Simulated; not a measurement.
# Ti2BN (P6/mmm): reference runs

Reference runs on Ti2BN: the cell as given and a disturbed copy.

Everything below comes from runs of the program. Logs are shortened: lines on timing, memory, paths and dates and some standing lists are left out, and cuts for length are marked.

### Step 1. Starting point

The structure is hexagonal, space group P6/mmm (No. 191). Conventional cell: a = 3.009 Å, b = 3.009 Å, c = 5.826 Å, α = 90.00°, β = 90.00°, γ = 120.00°. Ti (site symmetry 6mm) is surrounded by 1 B at 1.42 Å and 1 N at 1.49 Å. B (site symmetry 6/mmm) is surrounded by 2 Ti at 1.42 Å. Around N (site symmetry 6/mmm) lie 2 Ti at 1.49 Å.

The cell was built by a generator and needn't be a form met in nature.

### Step 2. Single point, PBE

Contents of input.yaml:

```yaml
crystal:
  lattice:
    - [3.00945116, 0.0, 0.0]
    - [-1.50472558, 2.60626116, 0.0]
    - [0.0, 0.0, 5.82634445]
  atoms:
    - { symbol: Ti, position: [0.0, 0.0, 0.25656257] }
    - { symbol: Ti, position: [0.0, 0.0, 0.74343743] }
    - { symbol: B, position: [0.0, 0.0, 0.5] }
    - { symbol: "N", position: [0.0, 0.0, 0.0] }
kpoints:
  mp_grid: { grid: [10, 10, 5] }
scf:
  occupations: { method: fermi_dirac, width: 0.05 }
hamiltonian:
  xc: pbe
  pseudopotentials: { kind: all_electron, lapw: { basis_error: 0.001 } }
output:
  forces: true
  stress: true
  eigenvalues: true
  populations: true
```

Potentials or basis: all-electron LAPW, scalar-relativistic.

Command:

```sh
$ dft run input.yaml --threads 2 --pin off --max-ram 6144MiB --backend cpu --events-out ev --progress --plain --runs-dir out
```

The log of the run:

```text
Warning: RAYON_NUM_THREADS=2 ignored (pool sized by the plan → 2); use --threads N
Ti: projections on atomic orbitals take those of the free atom 1s2 2s2 2p6 3s2 3p6 3d2 4s2, of charge +0.00 (hamiltonian.pseudopotentials.projection_atoms)
B: projections on atomic orbitals take those of the free atom 1s2 2s2 2p1, of charge +0.00 (hamiltonian.pseudopotentials.projection_atoms)
N: projections on atomic orbitals take those of the free atom 1s2 2s2 2p3, of charge +0.00 (hamiltonian.pseudopotentials.projection_atoms)
LAPW: plane waves up to 13.315 Å⁻¹, error target 1.0e-3 eV per atom; small_component_spin mean_spin; B in spheres of 0.612 Å, 5 of its electrons in bands, Dirac shells []; N in spheres of 0.688 Å, 7 of its electrons in bands, Dirac shells []; Ti in spheres of 0.807 Å, 20 of its electrons in bands, Dirac shells [] (how accurate: hamiltonian.pseudopotentials.lapw.basis_error, Limitations)
Engine: dft, aarch64-unknown-linux-gnu
Pseudopotentials: kind: all_electron
Pseudopotential: Ti, LAPW, valence charge 20, lapw/all_electron/scalar/gaussian/Ti, Koelling and Harmon's equation, gaussian nucleus
Pseudopotential: B, LAPW, valence charge 5, lapw/all_electron/scalar/gaussian/B, Koelling and Harmon's equation, gaussian nucleus
Pseudopotential: N, LAPW, valence charge 7, lapw/all_electron/scalar/gaussian/N, Koelling and Harmon's equation, gaussian nucleus
Functional definition: PBE
  parameter kappa = 0.804
  parameter beta = 0.06672455060314922
  exchange = pbe_x(kappa = kappa, mu = beta*pi^2/3)
  correlation = pbe_c(beta = beta)
Crystal: 4 atoms, lattice volume = 45.698 Å³
Basis set: ecut = 675.5035271649219 eV, 1813 PW (Γ), exchange–correlation at level 2
Bands: 32, of which v1, the nominal top of the filled ones, is band 26 counted from 1 (25 counted from 0)
Symmetry: 24 space group operations
Space group: P6/mmm (ITA 191), of the structure as read, at distance tolerance 3.6e-5 Å
k-points: 42 of 500
Non-local potential: Ti, projectors of the file, none
Non-local potential: B, projectors of the file, none
Non-local potential: N, projectors of the file, none
Initial density: superposition of atomic densities (chi_scale 0.1, normalization cell, long waves kept (reshape's long-wave potential 0.39 eV rms))
Initial wavefunctions: plane waves of lowest kinetic energy (no species holds an atomic orbital)
Functional: x = pbe(κ = 0.804, μ = 0.2195149727645171), c = pbe(β = 0.06672455060314922)
iter 1 solved again at ethr=4.64e-2 eV; its pass at ethr=1.00e-1 eV (dr2=2.41e1 eV) is discarded
SCF iter   1: F=—  HF=-48621.879703 eV  |F-HF|=—  |Δ(HF+E_count)|=         —  Δρ=2.02e-1  dr2=2.42e1  ethr=4.64e-2  ⟨swp⟩=2.1  Hψ=9286  notcnv=0
preconditioner: auto → Kerker (q_TF=auto, 2.788 Å⁻¹)  [metal: Δε(μ)=0.030 eV  Ē_g=8.633 eV  σ=0.050 eV  W_gap=0.15  n_scr=22 (ndim 8)  ℏωp=22.0 eV  f_vac=0.000  D(μ)=1.56/eV (n_scr^D=10)]
SCF iter   2: F=—  HF=-48615.692008 eV  |F-HF|=—  |Δ(HF+E_count)|=    6.19e0  Δρ=7.94e-2  dr2=4.98e0  ethr=4.64e-2  ⟨swp⟩=3.0  Hψ=3567  notcnv=0
SCF iter   3: F=—  HF=-48614.593677 eV  |F-HF|=—  |Δ(HF+E_count)|=    1.10e0  Δρ=3.93e-2  dr2=1.20e0  ethr=9.58e-3  ⟨swp⟩=3.0  Hψ=3995  notcnv=0
SCF iter   4: F=—  HF=-48614.311263 eV  |F-HF|=—  |Δ(HF+E_count)|=         —  Δρ=1.32e-2  dr2=1.29e-1  ethr=2.30e-3  ⟨swp⟩=3.0  Hψ=3956  notcnv=0
the basis was enlarged: its passes take 469.3 KiB over the memory plan, 2 of 2 planned eigensolver slots
SCF iter   5: F=—  HF=-48614.287660 eV  |F-HF|=—  |Δ(HF+E_count)|=   2.36e-2  Δρ=4.26e-3  dr2=2.74e-2  ethr=2.47e-4  ⟨swp⟩=3.0  Hψ=4007  notcnv=0
SCF iter   6: F=—  HF=-48614.284740 eV  |F-HF|=—  |Δ(HF+E_count)|=   2.92e-3  Δρ=2.42e-3  dr2=8.84e-3  ethr=5.26e-5  ⟨swp⟩=2.0  Hψ=3547  notcnv=0
iter 7 solved again at ethr=1.70e-6 eV; its pass at ethr=1.70e-5 eV (dr2=8.82e-4 eV) is discarded
SCF iter   7: F=—  HF=-48614.283468 eV  |F-HF|=—  |Δ(HF+E_count)|=   1.27e-3  Δρ=7.93e-4  dr2=8.79e-4  ethr=1.70e-6  ⟨swp⟩=2.0  Hψ=6542  notcnv=0
SCF iter   8: F=—  HF=-48614.283295 eV  |F-HF|=—  |Δ(HF+E_count)|=   1.73e-4  Δρ=3.34e-4  dr2=9.51e-5  ethr=1.69e-6  ⟨swp⟩=3.0  Hψ=3612  notcnv=0
SCF iter   9: F=—  HF=-48614.283279 eV  |F-HF|=—  |Δ(HF+E_count)|=   1.60e-5  Δρ=1.01e-4  dr2=4.41e-6  ethr=1.83e-7  ⟨swp⟩=3.0  Hψ=3838  notcnv=0
SCF iter  10: F=—  HF=-48614.283279 eV  |F-HF|=—  |Δ(HF+E_count)|=   3.69e-7  Δρ=2.27e-5  dr2=1.86e-7  ethr=8.48e-9  ⟨swp⟩=3.0  Hψ=3668  notcnv=0
SCF iter  11: F=-48614.283279 eV  HF=-48614.283279 eV  |F-HF|=1.78e-8  |Δ(HF+E_count)|=   6.73e-9  Δρ=5.80e-6  dr2=1.92e-8  ethr=3.57e-10  ⟨swp⟩=3.0  Hψ=3811  notcnv=0
SCF 1 converged in 11 iterations: F = -48614.283279 eV  dr2 = 1.92e-8
SCF converged after 11 iterations
Free energy (F): -48614.283279 eV
Harris-Foulkes:  -48614.283279 eV  (|F-HF|=1.78e-8)
Internal energy: -48614.264090 eV  (E = F + TS)
E sigma→0 (E₀):  -48614.273684 eV
Entropy (-TS):   -0.019189 eV (-4.797 meV/atom)
Fermi energy:    13.177128 eV
--- Per-component energies (eV) ---
  E_band       = -8485.726182
  E_kinetic    = 49152.339916
  E_xc         = -2611.897122
  E_electrostatic = -95154.706884  (all electrons and nuclei)
  E_smearing   = -0.019189  (= −TS)
  E_closure    = 0.000000  (closes the sum)
  E_atoms      = -48604.471678  (free atoms, spherical and without spin; not in F)
  Σ components = -48614.283279   (vs F -48614.283279, Δ=0.00e0)
  Basis errors (estimates in eV, not in F): energy 5.5e-4 per atom: plane waves 5.1e-4 (3.3e-4 summed), levels above the bands 1.7e-20, relativity 2.1e-7, radial functions 4.2e-5, core shells 2.1e-10; eigenvalues (radial functions only) 2.4e-6; not estimated: angular momenta, meshes, grids; target (lapw.basis_error) 1.0e-3; muffin-tin radii B 0.612 Å, N 0.688 Å, Ti 0.807 Å
--- Forces (eV/Å), atoms counted from 1 ---
  atom   1  Ti     0.00000000    -0.00000000    -5.43348173
  atom   2  Ti     0.00000000    -0.00000000     5.43348173
  atom   3  B      0.00000000    -0.00000000     0.00000000
  atom   4  N      0.00000000     0.00000000     0.00000000
  max |Σ_I F_I| component: 5.78e-19 eV/Å
--- Stress (GPa, compression-positive) ---
       14.107690       0.000000       0.000000
        0.000000      14.107690       0.000000
        0.000000       0.000000     314.661642
  P = ⅓ Tr σ = 114.2923 GPa (1142.923 kbar)
--- Band table (eV; the first three rows and the last of 42) ---
  k-point 0: bands = ["-516.3768", "-516.3768", "-423.7586", "-423.7586", "-423.7586", "-423.7586", "-423.5769", "-423.5769", "-363.9971", "-160.4268", "-43.4544", "-43.4263", "-21.7620", "-21.6116", "-19.2731", "-19.2731", "-19.1752", "-19.1752", "-1.4120", "7.0054", "7.1088", "8.4413", "8.4413", "10.0334", "11.0891", "14.1195", "14.1195", "14.1974", "14.1974", "14.6164", "14.6164", "15.1325"]
  k-point 1: bands = ["-516.3768", "-516.3768", "-423.7586", "-423.7586", "-423.7586", "-423.7586", "-423.5769", "-423.5769", "-363.9971", "-160.4268", "-43.4605", "-43.4201", "-21.8260", "-21.5459", "-19.2641", "-19.2641", "-19.1843", "-19.1843", "-1.3840", "6.0719", "7.9442", "8.6066", "8.6066", "9.6675", "12.0580", "12.8751", "12.8751", "14.1616", "14.1616", "14.5681", "14.5681", "16.6985"]
  k-point 2: bands = ["-516.3768", "-516.3768", "-423.7586", "-423.7586", "-423.7586", "-423.7586", "-423.5769", "-423.5769", "-363.9971", "-160.4268", "-43.4677", "-43.4129", "-21.8900", "-21.4792", "-19.2416", "-19.2416", "-19.2072", "-19.2072", "-1.3369", "5.4442", "8.4133", "8.9589", "8.9589", "9.3814", "11.7335", "11.7335", "13.8630", "14.2683", "14.2683", "14.4514", "14.4514", "17.1010"]
  k-point 41: bands = ["-516.3768", "-516.3768", "-423.7586", "-423.7586", "-423.7586", "-423.7586", "-423.5769", "-423.5769", "-363.9971", "-160.4268", "-43.4064", "-43.3509", "-21.8163", "-21.4114", "-19.5533", "-19.5108", "-19.4772", "-19.4368", "-0.4743", "6.6620", "6.7669", "7.2046", "8.6131", "9.2781", "13.4344", "13.5640", "13.5939", "13.7700", "14.4754", "15.8707", "17.2744", "17.6203"]
--- Löwdin populations: 4 sites ---
  site symbol       q [e]
     0     Ti     21.7083
     1     Ti     21.7083
     2      B      5.3262
     3      N      7.1553
  spilling = 0.001818 (of n_electrons = 56.000000)
```

It took 33 s on 2 threads of Arm Neoverse V2, shared host; peak memory 0.72 GiB.

What came out:

```
Free energy            : -48614.2833 eV
Pressure               : 114.3 GPa
Largest force          : 5.433 eV/Å
Band gap on the k mesh : none (metal or under the smearing width)
Loewdin charges        : Ti +0.29; B -0.33; N -0.16 e
```

Forces on the atoms (eV/Å):
```
Ti   0.000  0.000 -5.433
Ti   0.000  0.000  5.433
B    0.000  0.000  0.000
N    0.000  0.000  0.000
```

Levels at points of the mesh, in eV from the Fermi level:
```csv
k point,band 22,band 23,band 24,band 25,band 26,band 27,band 28,band 29,band 30,band 31
"(0.00, 0.00, 0.00)",-4.74,-4.74,-3.14,-2.09,0.94,0.94,1.02,1.02,1.44,1.44
"(0.00, -0.50, 0.00)",-5.31,-4.10,-2.45,-1.23,-0.66,0.09,0.47,1.66,3.47,3.64
```

Caveat: the pressure on the cell as given is tens of GPa; forces of over 1 eV/Å show positions far from the minimum, so gaps and moduli don't describe the material at rest.

### Step 3. Single point, PBE (atoms moved at random, drawn with an rms of 0.05 Å)

Changes to input.yaml since step 2:

```diff
@@ -6,6 +6,6 @@
   atoms:
-    - { symbol: Ti, position: [0.0, 0.0, 0.25656257] }
-    - { symbol: Ti, position: [0.0, 0.0, 0.74343743] }
-    - { symbol: B, position: [0.0, 0.0, 0.5] }
-    - { symbol: "N", position: [0.0, 0.0, 0.0] }
+    - { symbol: Ti, position: [-0.000723, 0.001832, 0.261069] }
+    - { symbol: Ti, position: [-0.010042, 0.003543, 0.740218] }
+    - { symbol: B, position: [0.004655, 0.005461, 0.506096] }
+    - { symbol: "N", position: [-0.011249, 0.003728, -0.003455] }
 kpoints:
```

Potentials or basis: all-electron LAPW, scalar-relativistic.

Command:

```sh
$ dft run input.yaml --threads 2 --pin off --max-ram 6144MiB --backend cpu --events-out ev --progress --plain --runs-dir out
```

The log of the run:

```text
Warning: RAYON_NUM_THREADS=2 ignored (pool sized by the plan → 2); use --threads N
Ti: projections on atomic orbitals take those of the free atom 1s2 2s2 2p6 3s2 3p6 3d2 4s2, of charge +0.00 (hamiltonian.pseudopotentials.projection_atoms)
B: projections on atomic orbitals take those of the free atom 1s2 2s2 2p1, of charge +0.00 (hamiltonian.pseudopotentials.projection_atoms)
N: projections on atomic orbitals take those of the free atom 1s2 2s2 2p3, of charge +0.00 (hamiltonian.pseudopotentials.projection_atoms)
LAPW: plane waves up to 13.839 Å⁻¹, error target 1.0e-3 eV per atom; small_component_spin mean_spin; B in spheres of 0.592 Å, 5 of its electrons in bands, Dirac shells []; N in spheres of 0.720 Å, 7 of its electrons in bands, Dirac shells []; Ti in spheres of 0.773 Å, 20 of its electrons in bands, Dirac shells [] (how accurate: hamiltonian.pseudopotentials.lapw.basis_error, Limitations)
[... 10 set-up lines as earlier in the session ...]
Crystal: 4 atoms, lattice volume = 45.698 Å³
Basis set: ecut = 729.7075138593925 eV, 2065 PW (Γ), exchange–correlation at level 2
Bands: 32, of which v1, the nominal top of the filled ones, is band 26 counted from 1 (25 counted from 0)
Symmetry: 1 space group operations
Space group: P1 (ITA 1), of the structure as read, at distance tolerance 3.6e-5 Å
k-points: 252 of 500 (time reversal used)
[... 3 set-up lines as earlier in the session ...]
Initial density: superposition of atomic densities (chi_scale 0.1, normalization cell, long waves kept (reshape's long-wave potential 0.40 eV rms))
[... 1 set-up line as earlier in the session ...]
[... 16 lines left out ...]
SCF iter  12: F=-48613.916485 eV  HF=-48613.916485 eV  |F-HF|=2.12e-9  |Δ(HF+E_count)|=   5.98e-8  Δρ=9.98e-6  dr2=3.78e-8  ethr=1.40e-9  ⟨swp⟩=3.0  Hψ=22431  notcnv=0
SCF 1 converged in 12 iterations: F = -48613.916485 eV  dr2 = 3.78e-8
SCF converged after 12 iterations
Free energy (F): -48613.916485 eV
Harris-Foulkes:  -48613.916485 eV  (|F-HF|=2.12e-9)
Internal energy: -48613.896033 eV  (E = F + TS)
E sigma→0 (E₀):  -48613.906259 eV
Entropy (-TS):   -0.020452 eV (-5.113 meV/atom)
Fermi energy:    13.141714 eV
--- Per-component energies (eV) ---
  E_band       = -8487.142831
  E_kinetic    = 49151.662954
  E_xc         = -2611.913398
  E_electrostatic = -95153.645589  (all electrons and nuclei)
  E_smearing   = -0.020452  (= −TS)
  E_closure    = 0.000000  (closes the sum)
  E_atoms      = -48604.471678  (free atoms, spherical and without spin; not in F)
  Σ components = -48613.916485   (vs F -48613.916485, Δ=0.00e0)
  Basis errors (estimates in eV, not in F): energy 4.9e-4 per atom: plane waves 4.4e-4 (2.8e-4 summed), levels above the bands 1.5e-20, relativity 1.4e-7, radial functions 4.7e-5, core shells 1.4e-10; eigenvalues (radial functions only) 3.0e-6; not estimated: angular momenta, meshes, grids; target (lapw.basis_error) 1.0e-3; muffin-tin radii B 0.592 Å, N 0.720 Å, Ti 0.773 Å
--- Forces (eV/Å), atoms counted from 1 ---
  atom   1  Ti     0.41480725    -0.18971701    -8.20451533
  atom   2  Ti    -0.93006562    -0.00673731     9.67986831
  atom   3  B      0.85952643     0.19574166    -3.17693217
  atom   4  N     -0.34425639     0.00071296     1.70157446
  max |Σ_I F_I| component: 1.17e-5 eV/Å
--- Stress (GPa, compression-positive) ---
       14.263472       0.005141      -2.220340
        0.005141      14.159417       0.202395
       -2.220340       0.202395     313.441707
  P = ⅓ Tr σ = 113.9549 GPa (1139.549 kbar)
--- Band table (eV; the first three rows and the last of 252) ---
  k-point 0: bands = ["-516.4959", "-516.3659", "-423.8743", "-423.8737", "-423.7543", "-423.7539", "-423.6843", "-423.5749", "-363.9185", "-160.5284", "-43.5678", "-43.4377", "-21.9425", "-21.4255", "-19.3345", "-19.3339", "-19.2318", "-19.2310", "-1.4435", "6.9190", "7.1998", "8.5795", "8.5831", "10.1800", "11.0323", "13.9768", "13.9819", "14.0851", "14.0862", "14.5838", "14.5842", "15.1159"]
  k-point 1: bands = ["-516.4959", "-516.3659", "-423.8743", "-423.8737", "-423.7543", "-423.7539", "-423.6843", "-423.5749", "-363.9185", "-160.5284", "-43.5694", "-43.4360", "-21.9686", "-21.3976", "-19.3263", "-19.3257", "-19.2402", "-19.2394", "-1.4204", "6.1181", "7.9082", "8.7610", "8.7657", "9.7534", "12.0374", "12.7306", "12.7447", "14.1081", "14.1085", "14.5285", "14.5298", "16.5924"]
  k-point 2: bands = ["-516.4959", "-516.3659", "-423.8743", "-423.8737", "-423.7543", "-423.7539", "-423.6843", "-423.5749", "-363.9185", "-160.5284", "-43.5719", "-43.4334", "-22.0062", "-21.3571", "-19.3077", "-19.3071", "-19.2591", "-19.2583", "-1.3819", "5.5280", "8.3473", "9.1581", "9.1757", "9.4679", "11.5428", "11.5468", "13.7850", "14.2040", "14.2044", "14.4224", "14.4229", "17.2539"]
  k-point 251: bands = ["-516.4959", "-516.3659", "-423.8743", "-423.8737", "-423.7543", "-423.7539", "-423.6843", "-423.5749", "-363.9185", "-160.5283", "-43.5168", "-43.3775", "-21.9427", "-21.2937", "-19.7066", "-19.6448", "-19.4010", "-19.3496", "-0.5928", "6.2751", "6.7779", "7.8630", "8.6100", "10.8385", "11.1109", "11.7070", "14.3193", "15.0441", "15.9842", "16.2688", "16.6352", "16.7186"]
--- Löwdin populations: 4 sites ---
  site symbol       q [e]
     0     Ti     21.6713
     1     Ti     21.7255
     2      B      5.3165
     3      N      7.1822
  spilling = 0.001866 (of n_electrons = 56.000000)
```

It took 7.5 min on 2 threads of Arm Neoverse V2, shared host; peak memory 2.3 GiB.

Results:

```
Free energy            : -48613.9165 eV
Pressure               : 114.0 GPa
Largest force          : 9.724 eV/Å
Band gap on the k mesh : none (metal or under the smearing width)
Loewdin charges        : Ti +0.33, +0.27; B -0.32; N -0.18 e
```

Forces on the atoms (eV/Å):
```
Ti   0.415 -0.190 -8.205
Ti  -0.930 -0.007  9.680
B    0.860  0.196 -3.177
N   -0.344  0.001  1.702
```

Caveat: the cell as given lies far from equilibrium.
